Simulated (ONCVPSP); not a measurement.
**Fe, ONCV: a sweep of the debl of the d channel**

Aim: generate and test one potential in full, then change the debl of the d channel and see what happens to hardness, ghosts and transferability.

Method: ONCVPSP 4.0.1, PBE, scalar-relativistic.

4 further runs of the same task are left out: 4 set aside as unsound or not needed.

## (1) The atom and the settings

Typed settings, in words:

| Item | Value |
| --- | --- |
| element | iron (Fe, Z = 26) |
| type | optimised norm-conserving Vanderbilt (ONCV) |
| frozen core | [Ar] |
| valence charge | 8 |
| reference configuration | 3d6 4s1 (charge +1) |
| partial waves | 4s: rc 2.40 bohr, ncon 4, nbas 9, qcut 2.9 1/bohr, 1 projector; p scattering state at 0.18 Ha: rc 2.20 bohr, ncon 3, nbas 6, qcut 4.1 1/bohr, 2 projectors, debl 0.6 Ha; 3d: rc 1.20 bohr, ncon 3, nbas 8, qcut 15.6 1/bohr, 3 projectors, debl 2.4 Ha |
| local potential | polynomial inside 0.90 bohr (lpopt 5, dvloc0 0 Ha) |
| core correction | Teter function, fcfact 3, rcfact 1.75 |

The outer shells as boxes (Hund's rule for the drawing; the calculation is spin-unpolarised):

```
[Ar] core
3d [↑↓][↑ ][↑ ][↑ ][↑ ]
4s [↑ ]
```

## (2) The first potential

The input, Fe.dat:

```
# ATOM AND REFERENCE CONFIGURATION
# atsym  z   nc   nv     iexc    psfile
  Fe 26.00    5    2        4      upf
#
#   n    l    f
    1    0    2.00
    2    0    2.00
    2    1    6.00
    3    0    2.00
    3    1    6.00
    3    2    6.00
    4    0    1.00
#
# PSEUDOPOTENTIAL AND OPTIMIZATION
# lmax
    2
#
#   l,   rc,      ep,       ncon, nbas, qcut
    0    2.40    0.00    4    9    2.90
    1    2.20    0.18    3    6    4.10
    2    1.20    0.00    3    8   15.60
#
# LOCAL POTENTIAL
# lloc, lpopt,  rc(5),   dvloc0
    4    5    0.90    0.00
#
# VANDERBILT-KLEINMAN-BYLANDER PROJECTORs
# l, nproj, debl
    0    1    3.40
    1    2    0.60
    2    3    2.40
#
# MODEL CORE CHARGE
# icmod, fcfact, rcfact
    3    3.00    1.75
#
# LOG DERIVATIVE ANALYSIS
# epsh1, epsh2, depsh
   -2.00    5.00    0.02
#
# OUTPUT GRID
# rlmax, drl
    6.00    0.01
#
# TEST CONFIGURATIONS
# ncnf
    4
# nvcnf
#   n    l    f
    2
    3    2    6.00
    4    0    2.00
#
    2
    3    2    6.00
    4    0    0.00
#
    2
    3    2    5.00
    4    0    0.00
#
    2
    3    2    6.50
    4    0    1.50
#
```

Started as:

```bash
oncvpsp.x < Fe.dat > Fe.out
```

The output, Fe.out (without the consistency checks and plot data):

```text
ONCVPSP  (Optimized Norm-Conservinng Vanderbilt PSeudopotential)
scalar-relativistic version 4.0.1

#   n    l    f        energy (Ha)
    1    0    2.00    -2.5752144E+02
    2    0    2.00    -3.0433096E+01
    2    1    6.00    -2.5976995E+01
    3    0    2.00    -3.7684137E+00
    3    1    6.00    -2.5203534E+00
    3    2    6.00    -5.8637748E-01
    4    0    1.00    -4.5307640E-01

Reference configufation results
  iterations    27
  all-electron total energy (Ha)   -1.27212896D+03

Begin loop to  construct optimized pseudo wave functions
and semi-local pseudopoentials for all angular momenta

Calculating optimized projector #   1

 for l=   0

    Fraction of norm inside rc  0.422374
    Optimizing pswf for qcut=   2.91 a_B^-1,  ecut=   4.23 Ha
    Residual kinetic energy error=  7.56D-04 Ha

    Energy error per electron        Cutoff
         Ha          eV             Ha
         0.01000     0.27211        2.50
         0.00100     0.02721        4.07
         0.00010     0.00272       22.10
         0.00001     0.00027       40.34

WARNING wellstate: moderately localized bound state found for n= 4 l=  1
WARNING scattering state with energy  0.05000000
WARNING will be used for the first projector

   Wellstate for l =  1  n =  5
     eigenvalue =   0.0500
     asymptotic potential =   0.5500
     half-point radius =  9.0962

   Wellstate for l =  1  n =  5
     eigenvalue =   0.6500
     asymptotic potential =   1.1500
     half-point radius =  4.2127

Calculating optimized projector #   1

 for l=   1

    Fraction of norm inside rc  0.104389
    Optimizing pswf for qcut=   4.11 a_B^-1,  ecut=   8.44 Ha
    Residual kinetic energy error=  2.64D-06 Ha

    Energy error per electron        Cutoff
         Ha          eV             Ha
         0.01000     0.27211        1.21
         0.00100     0.02721        4.32
         0.00010     0.00272        6.23
         0.00001     0.00027        7.62

Calculating optimized projector #   2

 for l=   1

    Fraction of norm inside rc  0.220100
    Optimizing pswf for qcut=   4.11 a_B^-1,  ecut=   8.44 Ha
    Residual kinetic energy error=  3.30D-04 Ha

    Energy error per electron        Cutoff
         Ha          eV             Ha
         0.01000     0.27211        3.53
         0.00100     0.02721        5.58
         0.00010     0.00272       27.69
         0.00001     0.00027       44.61

   Wellstate for l =  2  n =  5
     eigenvalue =   1.8136
     asymptotic potential =   2.3136
     half-point radius =  3.2917

   Wellstate for l =  2  n =  6
     eigenvalue =   4.2136
     asymptotic potential =   4.7136
     half-point radius =  3.0194

Calculating optimized projector #   1

 for l=   2

    Fraction of norm inside rc  0.653386
    Optimizing pswf for qcut=  15.61 a_B^-1,  ecut= 121.89 Ha
    Residual kinetic energy error=  6.31D-09 Ha

    Energy error per electron        Cutoff
         Ha          eV             Ha
         0.01000     0.27211       62.73
         0.00100     0.02721       77.22
         0.00010     0.00272       89.07
         0.00001     0.00027       98.91

Calculating optimized projector #   2

 for l=   2

    Fraction of norm inside rc  0.060043
    Optimizing pswf for qcut=  15.61 a_B^-1,  ecut= 121.89 Ha
    Residual kinetic energy error=  6.78D-09 Ha

    Energy error per electron        Cutoff
         Ha          eV             Ha
         0.01000     0.27211       56.83
         0.00100     0.02721       73.62
         0.00010     0.00272       87.00
         0.00001     0.00027       98.22

Calculating optimized projector #   3

 for l=   2

    Fraction of norm inside rc  0.054466
    Optimizing pswf for qcut=  15.61 a_B^-1,  ecut= 121.89 Ha
    Residual kinetic energy error=  3.31D-08 Ha

    Energy error per electron        Cutoff
         Ha          eV             Ha
         0.01000     0.27211       61.40
         0.00100     0.02721       78.45
         0.00010     0.00272       92.52
         0.00001     0.00027      103.17

Construct Vanderbilt / Kleinmman-Bylander projectors

B matrix Hermiticity error, ll=   1
   1   2   -1.6533E-05

  Orthonormal projector coefficients  4.8475E+00  7.2764E-01

B matrix Hermiticity error, ll=   2
   1   2   -2.0982E-04
   1   3    3.2637E-04
   2   3    8.9049E-05

  Orthonormal projector coefficients -1.3524E+01 -5.0028E+00 -6.9415E-01

Model core correction analysis
  based on d2Exc/dn_idn_j

d2excae - all-electron derivatives

   -2.633590D-02   -9.374847D-03
   -9.371761D-03   -4.252171D-02

d2excps - pseudofunction derivatives with no core correction

   -5.090019D-02   -1.100307D-02
   -1.099609D-02   -4.609607D-02

rms 2nd derivative error    1.246465E-02

rmatch, rhocmatch    1.2760    1.9389

Teter function model core charge with specified parameters

d2excps - pseudofunction derivatives with core correction

   -3.876449D-02   -7.526715D-03
   -7.526790D-03   -3.337469D-02

rms 2nd derivative error    7.825558E-03

Pseudoatom total energy  -20.908776

Diagnostic tests using Vanderbilt-Kleinman-Bylander pseudopotentials
  1 or more projectors used as specified by nproj input data

   l    rcore       rmatch      e in        delta e   norm test  slope test

   0   2.4056632   2.4787044  -0.4530764  -0.0000009   0.9999999   1.0000129

   1   2.2123972   2.2795704   0.0500000  -0.0000118   0.9999913   0.9999913
   1   2.2123972   2.2795704   0.6500000   0.0000852   1.0000322   1.0000322

   2   1.2019020   1.2383944  -0.5863775  -0.0000159   1.0001133   1.0000967
   2   1.2019020   1.2383944   1.8136225   0.0000119   1.0003005   1.0003005
   2   1.2019020   1.2383944   4.2136225   0.0001303   1.0003547   1.0003547

 Testing for bound ghosts
   n   l    E NL Schr. Eq   E Basis Diag.   E Cutoff

       0                       -6.869066     45.08  WARNING - GHOST(-)
   1   0       -0.453077       -0.451841     45.08

   2   1       -0.269854       -0.255570     31.27

   3   2       -0.586393       -0.577354    306.64

 Testing for highly-localized positive-energy ghosts
       l    <radius>/rc     E Basis Diag.   E Cutoff

       1        0.276851        0.418458     31.27  WARNING - GHOST(+)

Test configuration 0

   n   l     f        eae           eps        diff
   1   0  2.0000 -257.52143923
   2   0  2.0000  -30.43309633
   2   1  6.0000  -25.97699549
   3   0  2.0000   -3.76841372
   3   1  6.0000   -2.52035344
   3   2  6.0000   -0.58637748   -0.58639333   -1.59D-05
   4   0  1.0000   -0.45307640   -0.45307726   -8.55D-07

    Total energies and differences
      AE_ref= -1.27212896D+03  AE_tst= -1.27212896D+03  dif=  0.00D+00
      PS_ref= -2.09087762D+01  PS_tst= -2.09087762D+01  dif=  7.11D-15
      PSP excitation error= -7.11D-15

Test configuration 1

   n   l     f        eae           eps        diff
   1   0  2.0000 -257.20572988
   2   0  2.0000  -30.12438750
   2   1  6.0000  -25.66770032
   3   0  2.0000   -3.45509099
   3   1  6.0000   -2.20653441
   3   2  6.0000   -0.27580115   -0.27657427   -7.73D-04
   4   0  2.0000   -0.19448241   -0.19101602    3.47D-03

    Total energies and differences
      AE_ref= -1.27212896D+03  AE_tst= -1.27244976D+03  dif= -3.21D-01
      PS_ref= -2.09087762D+01  PS_tst= -2.12271708D+01  dif= -3.18D-01
      PSP excitation error= -2.40D-03

Test configuration 2

   n   l     f        eae           eps        diff
   1   0  2.0000 -257.89188151
   2   0  2.0000  -30.79313517
   2   1  6.0000  -26.33789794
   3   0  2.0000   -4.13325749
   3   1  6.0000   -2.88533696
   3   2  6.0000   -0.94508788   -0.94894845   -3.86D-03

    Total energies and differences
      AE_ref= -1.27212896D+03  AE_tst= -1.27153351D+03  dif=  5.95D-01
      PS_ref= -2.09087762D+01  PS_tst= -2.03079850D+01  dif=  6.01D-01
      PSP excitation error= -5.34D-03

Test configuration 3

   n   l     f        eae           eps        diff
   1   0  2.0000 -258.60395753
   2   0  2.0000  -31.52836909
   2   1  6.0000  -27.07108001
   3   0  2.0000   -4.82036848
   3   1  6.0000   -3.56325652
   3   2  5.0000   -1.58812892   -1.61400794   -2.59D-02

    Total energies and differences
      AE_ref= -1.27212896D+03  AE_tst= -1.27027584D+03  dif=  1.85D+00
      PS_ref= -2.09087762D+01  PS_tst= -1.90368963D+01  dif=  1.87D+00
      PSP excitation error= -1.88D-02

Test configuration 4

   n   l     f        eae           eps        diff
   1   0  2.0000 -257.11565437
   2   0  2.0000  -30.02240611
   2   1  6.0000  -25.56684227
   3   0  2.0000   -3.36437233
   3   1  6.0000   -2.11865780
   3   2  6.5000   -0.20143594   -0.19817700    3.26D-03
   4   0  1.5000   -0.17417484   -0.17215246    2.02D-03

    Total energies and differences
      AE_ref= -1.27212896D+03  AE_tst= -1.27247649D+03  dif= -3.48D-01
      PS_ref= -2.09087762D+01  PS_tst= -2.12544968D+01  dif= -3.46D-01
      PSP excitation error= -1.81D-03
```

Wall time 3.3 s (1 thread, shared host).

The projector energies used in the p channel were 0.050, 0.650 Ha; the program set a typed value aside.

Partial waves on a coarse radial grid (AE all-electron, PS pseudo):

```csv
r (bohr),3d AE,3d PS,4s AE,4s PS
0.120,0.1049,0.0323,0.1222,0.0141
0.240,0.3808,0.2123,0.1378,0.0305
0.360,0.6427,0.5227,-0.0780,0.0509
0.480,0.8183,0.8131,-0.2490,0.0757
0.600,0.9072,0.9653,-0.3055,0.1051
0.720,0.9295,0.9814,-0.2660,0.1398
0.840,0.9089,0.9317,-0.1682,0.1805
0.960,0.8640,0.8690,-0.0440,0.2275
1.080,0.8072,0.8074,0.0859,0.2795
1.200,0.7457,0.7456,0.2091,0.3343
1.320,0.6840,0.6839,0.3193,0.3893
1.440,0.6244,0.6243,0.4135,0.4430
1.560,0.5681,0.5680,0.4914,0.4949
1.680,0.5158,0.5157,0.5534,0.5443
1.800,0.4676,0.4675,0.6007,0.5893
1.920,0.4233,0.4233,0.6349,0.6268
2.040,0.3829,0.3829,0.6575,0.6537
2.160,0.3461,0.3461,0.6701,0.6691
2.280,0.3126,0.3126,0.6741,0.6740
2.400,0.2822,0.2822,0.6709,0.6709
2.520,0.2546,0.2545,0.6616,0.6616
2.640,0.2295,0.2294,0.6475,0.6475
2.760,0.2067,0.2067,0.6294,0.6294
2.880,0.1861,0.1861,0.6083,0.6083
3.000,0.1674,0.1674,0.5848,0.5848
3.120,0.1505,0.1505,0.5597,0.5597
```

Densities times 4π (e/bohr³); a dash where the program caps the true core:

```csv
r (bohr),pseudo valence,true core,model core
0.120,0.4491,–,5.764
0.360,12.67,–,5.357
0.600,15.56,30.09,4.622
0.840,7.43,14.3,3.695
1.080,3.421,4.995,2.727
1.320,1.698,1.562,1.849
1.560,0.8964,0.4719,1.143
1.800,0.512,0.1417,0.6368
2.040,0.3141,0.04279,0.3152
2.280,0.2002,0.01303,0.1351
2.520,0.1302,0.004008,0.04816
2.760,0.08566,0.001242,0.01316
3.000,0.05669,0.0003879,0.002258
```

## (3) Transferability, from the output's test configurations

The tests as a table, with energies relative to 3d6 4s1.

```tsv
valence configuration	charge	ΔE all-electron (eV)	error AE − PS (meV)
3d6 4s2	0	-8.729	-65
3d6 4s0	+2	16.203	-145
3d5 4s0	+3	50.425	-512
3d6.5 4s1.5	0	-9.457	-49
```

## (4) Logarithmic derivatives

Taken from the files of the generation run. The phase is arctan(r·R′/R) of the radial function R, unwrapped, with energies in Ha. A pole is an energy at which the radial function vanishes at the test radius. The pseudo phase is shifted by a multiple of π to meet the all-electron one at the reference energy. Levels narrower than the energy grid can be missing from the poles. The last column is the largest difference on the grid between −0.5 and +0.5 Ha.

```tsv
channel	radius (bohr)	reference (Ha)	poles AE	poles PS	window around the reference with phases within 0.05 rad (Ha)	largest difference near zero (rad)
s	2.43	-0.45	0.69	0.55, 2.66	below 0.7	0.019
p	2.24	0.05	1.74	1.75	below 3.4	0.004
d	1.22	-0.59	0.84	0.84	the whole range	0.000
```

Phases (rad) along the scan:

```csv
E (Ha),s AE,s PS,d AE,d PS
-1.98,1.216,1.210,0.452,0.452
-1.62,1.121,1.114,0.081,0.081
-1.26,0.927,0.917,-0.396,-0.396
-0.90,0.387,0.373,-0.820,-0.820
-0.54,-0.708,-0.709,-1.106,-1.106
-0.18,-1.234,-1.237,-1.290,-1.290
0.18,-1.431,-1.443,-1.416,-1.416
0.54,-1.537,-1.567,-1.508,-1.508
0.90,-1.614,-1.691,-1.582,-1.582
1.26,-1.687,-1.987,-1.645,-1.645
1.62,-1.778,-4.035,-1.704,-1.704
1.98,-1.935,-4.537,-1.761,-1.761
2.34,-2.362,-4.653,-1.822,-1.822
2.70,-3.615,-4.719,-1.891,-1.891
3.06,-4.262,-4.774,-1.972,-1.972
3.42,-4.458,-4.835,-2.076,-2.076
3.78,-4.549,-4.924,-2.215,-2.215
4.14,-4.603,-5.105,-2.413,-2.413
4.50,-4.641,-5.751,-2.695,-2.695
4.86,-4.670,-7.127,-3.066,-3.065
```

## (5) Plane-wave cutoff and ghosts

From the same output: the cutoffs (Ha) at which the residual kinetic energy of the hardest occupied pseudo-wave falls to 1 and 0.1 mHa per electron are 77 Ha and 89 Ha.

The program's own ghost test: GHOST(-) flagged for s at -186.9 eV; GHOST(+) flagged for p at 11.4 eV.

Cutoff (Ha) at which the first wave of each channel reaches a given error (Ha per electron):

```csv
error,s,p,d
1.0e-02,2.5,1.2,62.7
3.2e-03,3.3,2.4,70.3
1.0e-03,4.1,4.3,77.2
3.2e-04,7.2,5.3,83.4
1.0e-04,22.1,6.2,89.1
3.2e-05,36.6,6.9,94.4
1.0e-05,40.3,7.6,98.9
```

(Continued in part 2 of 2.)
